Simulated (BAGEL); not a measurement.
# UHF/3-21G (density fitting with qzvpp-jkfit) run of CH5Ge (SMILES [CH2][GeH3])

What is the vertical ionisation energy of CH5Ge at UHF/3-21G (density fitting with qzvpp-jkfit)? 

The results are computed with BAGEL 1.2.2.

3 further runs of the same task are left out: 2 that didn't finish, 1 set aside as unsound or not needed. Runs told in other sessions of the task aren't counted.

### Step 1. The molecule

CH5Ge: 7 atoms, total charge 0, spin state doublet. As SMILES, `[CH2][GeH3]`. The coordinates come from a PBE0-D4/def2-TZVP relaxation.

Bond lengths: C1–Ge2 1.919 Å, C1–H3 1.084 Å, C1–H4 1.084 Å, Ge2–H5 1.538 Å, Ge2–H6 1.543 Å, Ge2–H7 1.537 Å. Angles: C1–Ge2–H5 110.1°, C1–Ge2–H6 110.8°, C1–Ge2–H7 110.0°, Ge2–C1–H3 122.0°, Ge2–C1–H4 122.0°, H5–Ge2–H6 108.0°, H5–Ge2–H7 109.6°, H6–Ge2–H7 108.2°, H3–C1–H4 116.0°.

### Step 2. A single-point energy at UHF/3-21G (density fitting with qzvpp-jkfit)

input.json reads:

```json
{ "bagel": [

{
  "title": "molecule",
  "basis": "3-21g",
  "df_basis": "qzvpp-jkfit",
  "angstrom": true,
  "geometry": [
    { "atom": "C", "xyz": [      -0.235900,      -1.139500,       0.109200 ] },
    { "atom": "Ge", "xyz": [       0.174700,       0.724600,      -0.092900 ] },
    { "atom": "H", "xyz": [      -1.173800,      -1.561300,      -0.234100 ] },
    { "atom": "H", "xyz": [       0.439600,      -1.826300,       0.606600 ] },
    { "atom": "H", "xyz": [      -0.432200,       1.260700,      -1.400600 ] },
    { "atom": "H", "xyz": [      -0.409600,       1.545200,       1.075500 ] },
    { "atom": "H", "xyz": [       1.698500,       0.928700,      -0.109300 ] }
  ]
},

{ "title": "uhf", "nopen": 1 },

{ "title": "print", "file": "orbitals.molden", "orbitals": true }

]}
```

Run with:

```
BAGEL_NUM_THREADS=1 BAGEL input.json > input.out
```

Output:

```text
* using 1 threads per process

  ===============================================================
  ===============================================================

  *** Geometry ***

  { "atom" : "C", "xyz" : [     -0.445786,     -2.153343,      0.206358 ] },
  { "atom" : "Ge", "xyz" : [      0.330135,      1.369296,     -0.175556 ] },
  { "atom" : "H", "xyz" : [     -2.218161,     -2.950429,     -0.442385 ] },
  { "atom" : "H", "xyz" : [      0.830724,     -3.451207,      1.146308 ] },
  { "atom" : "H", "xyz" : [     -0.816740,      2.382378,     -2.646750 ] },
  { "atom" : "H", "xyz" : [     -0.774032,      2.920005,      2.032400 ] },
  { "atom" : "H", "xyz" : [      3.209700,      1.754989,     -0.206547 ] },

  Number of auxiliary basis functions:      431

  Since a DF basis is specified, we compute 2- and 3-index integrals:
    o Being stored without compression. Storage requirement is 0.006 GB

  Number of basis functions:       41
  Number of electrons      :       43

    * METHOD: MOLECULE                             0.14

  *** Open-shell HF ***

  === Nuclear Repulsion ===
   109.7208259612

      * DIIS with orbital gradients will be used.

  === UHF iteration (3-21g) ===
      0      -2105.78911012          0.02670585           0.05
      1      -2105.82733798          0.00723744           0.05
      2      -2105.83156157          0.00310720           0.05
      3      -2105.83219781          0.00068103           0.05
      4      -2105.83245573          0.00015051           0.05
      5      -2105.83251993          0.00005082           0.05
      6      -2105.83253870          0.00001209           0.05
      7      -2105.83254082          0.00000282           0.05
      8      -2105.83254100          0.00000120           0.05
      9      -2105.83254103          0.00000040           0.05
     10      -2105.83254104          0.00000018           0.05
     11      -2105.83254104          0.00000007           0.05
     12      -2105.83254104          0.00000003           0.05
     13      -2105.83254104          0.00000001           0.05
    * SCF iteration converged.

    * S^2 (UHF) is 0.7634

    * Permanent dipole moment:
           (    0.047866,     0.218394,    -0.027936) a.u.

    * METHOD: UHF                                  0.78

    * METHOD: PRINT                                0.01

  ===============================================================
```

It took 1.1 s on 1 thread of Arm Neoverse V1, shared host.

### Step 3. The singlet cation

calc.json reads:

```json
{ "bagel" : [

{
  "title" : "molecule",
  "basis" : "3-21g",
  "df_basis" : "qzvpp-jkfit",
  "angstrom" : "true",
  "geometry" : [
    { "atom" : "C", "xyz" : [      -0.235900,      -1.139500,       0.109200 ] },
    { "atom" : "Ge", "xyz" : [       0.174700,       0.724600,      -0.092900 ] },
    { "atom" : "H", "xyz" : [      -1.173800,      -1.561300,      -0.234100 ] },
    { "atom" : "H", "xyz" : [       0.439600,      -1.826300,       0.606600 ] },
    { "atom" : "H", "xyz" : [      -0.432200,       1.260700,      -1.400600 ] },
    { "atom" : "H", "xyz" : [      -0.409600,       1.545200,       1.075500 ] },
    { "atom" : "H", "xyz" : [       1.698500,       0.928700,      -0.109300 ] }
  ]
},

{
  "title" : "hf",
  "charge" : 1
},

{
  "title" : "print",
  "file" : "orbitals.molden",
  "orbitals" : "true"
}

]}
```

Run with:

```
BAGEL_NUM_THREADS=1 BAGEL calc.json > calc.out
```

Output:

```text
* using 1 threads per process

  ===============================================================
  ===============================================================

  *** Geometry ***

  { "atom" : "C", "xyz" : [     -0.445786,     -2.153343,      0.206358 ] },
  { "atom" : "Ge", "xyz" : [      0.330135,      1.369296,     -0.175556 ] },
  { "atom" : "H", "xyz" : [     -2.218161,     -2.950429,     -0.442385 ] },
  { "atom" : "H", "xyz" : [      0.830724,     -3.451207,      1.146308 ] },
  { "atom" : "H", "xyz" : [     -0.816740,      2.382378,     -2.646750 ] },
  { "atom" : "H", "xyz" : [     -0.774032,      2.920005,      2.032400 ] },
  { "atom" : "H", "xyz" : [      3.209700,      1.754989,     -0.206547 ] },

  Number of auxiliary basis functions:      431

  Since a DF basis is specified, we compute 2- and 3-index integrals:
    o Being stored without compression. Storage requirement is 0.006 GB

  Number of basis functions:       41
  Number of electrons      :       43

    * METHOD: MOLECULE                             0.13

  *** RHF ***

  === Nuclear Repulsion ===
   109.7208259612

      * DIIS with orbital gradients will be used.

  === RHF iteration (3-21g) ===
      0      -2105.45458508          0.01342996           0.02
      1      -2105.50644285          0.00480161           0.02
      2      -2105.51055319          0.00137518           0.02
      3      -2105.51122287          0.00037898           0.02
      4      -2105.51129187          0.00010004           0.02
      5      -2105.51129708          0.00001503           0.02
      6      -2105.51129717          0.00000428           0.02
      7      -2105.51129718          0.00000235           0.02
      8      -2105.51129718          0.00000073           0.02
      9      -2105.51129718          0.00000015           0.02
     10      -2105.51129718          0.00000004           0.02
     11      -2105.51129718          0.00000001           0.02
    * SCF iteration converged.

    * Permanent dipole moment:
           (    0.514859,     2.057162,    -0.304098) a.u.

    * METHOD: HF                                   0.37

    * METHOD: PRINT                                0.01

  ===============================================================
```

It took 0.62 s on 1 thread of Arm Neoverse V1, shared host.

### Step 4. Outcome

At UHF/3-21G (density fitting with qzvpp-jkfit):

| quantity | value |
| --- | --- |
| doublet CH5Ge: total energy | -2105.83254 Eh |
| doublet CH5Ge: dipole moment | 0.57 D |
| doublet CH5Ge: ⟨S²⟩ | 0.763 |
| singlet cation: total energy | -2105.51130 Eh |
| singlet cation: HOMO energy | -18.04 eV |
| singlet cation: LUMO energy | -7.15 eV |
| singlet cation: HOMO–LUMO gap | 10.89 eV |
| vertical ionisation energy (to the singlet cation) | 8.741 eV |

Removing an electron at fixed nuclei costs 8.74 eV (843 kJ/mol).
